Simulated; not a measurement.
# In3Ge: the cost of one run

Program: an electronic-structure code. Level of theory: DFT PBE, scalar-relativistic, plane waves, PAW. These are calculated values, not measurements.

1 further run of the same task is left out (it didn't finish).

### Step 1. Starting point

It takes space group P6/mmm (No. 191, hexagonal). Conventional cell: a = 4.854 Å, b = 4.854 Å, c = 5.123 Å, α = 90.00°, β = 90.00°, γ = 120.00°. Around In (site symmetry 6/mmm) lie 2 Ge at 2.56 Å. Around In (site symmetry -6m2) lie 3 Ge at 2.80 Å and 3 In at 2.80 Å. Around Ge (site symmetry 6/mmm) lie 8 In at 2.56 to 2.80 Å.

Coordinates:

```
CELL_PARAMETERS angstrom
4.85370 0.00000 0.00000
-2.42685 4.20343 0.00000
0.00000 0.00000 5.12258
ATOMIC_POSITIONS crystal
In 0.00000 0.00000 0.50000
In 0.33333 0.66667 0.00000
In 0.66667 0.33333 0.00000
Ge 0.00000 0.00000 0.00000
```

This is candidate A: Li3N type (P6/mmm, No. 191).

(A quick probe on a coarse mesh, which set the mesh and smearing, is not shown.)

### Step 3. Coarse relaxation (candidate A)

The input, input.yaml:

```yaml
crystal:
  lattice:
    - [4.8536997739, 0.0, 0.0]
    - [-2.4268498869, 4.2034273066, 0.0]
    - [0.0, 0.0, 5.1225764377]
  atoms:
    - { symbol: In, position: [0.0, 0.0, 0.5] }
    - { symbol: In, position: [0.3333333333, 0.6666666667, 0.0] }
    - { symbol: In, position: [0.6666666667, 0.3333333333, 0.0] }
    - { symbol: Ge, position: [0.0, 0.0, 0.0] }
basis:
  ecutwfc: 420
kpoints:
  mp_grid: { grid: [6, 6, 4] }
hamiltonian:
  xc: pbe
scf:
  occupations: { method: gaussian, width: 0.1 }
  lower_state_search: "off"
output:
  forces: true
  stress: true
  eigenvalues: true
relax:
  adjacent_minimum: "off"
  f_tol: 0.04
  max_steps: 70
  cell: { stress_tol: 0.4 }
```

Command:

```bash
> dft run input.yaml --threads 1 --pin off --max-ram 2560MiB --backend cpu --events-out ev --progress --plain --runs-dir out
```

Q: Estimate wall time and peak memory on 1 thread of Arm Neoverse V1, shared host.

About 45 s, with a peak of 0.42 GiB.
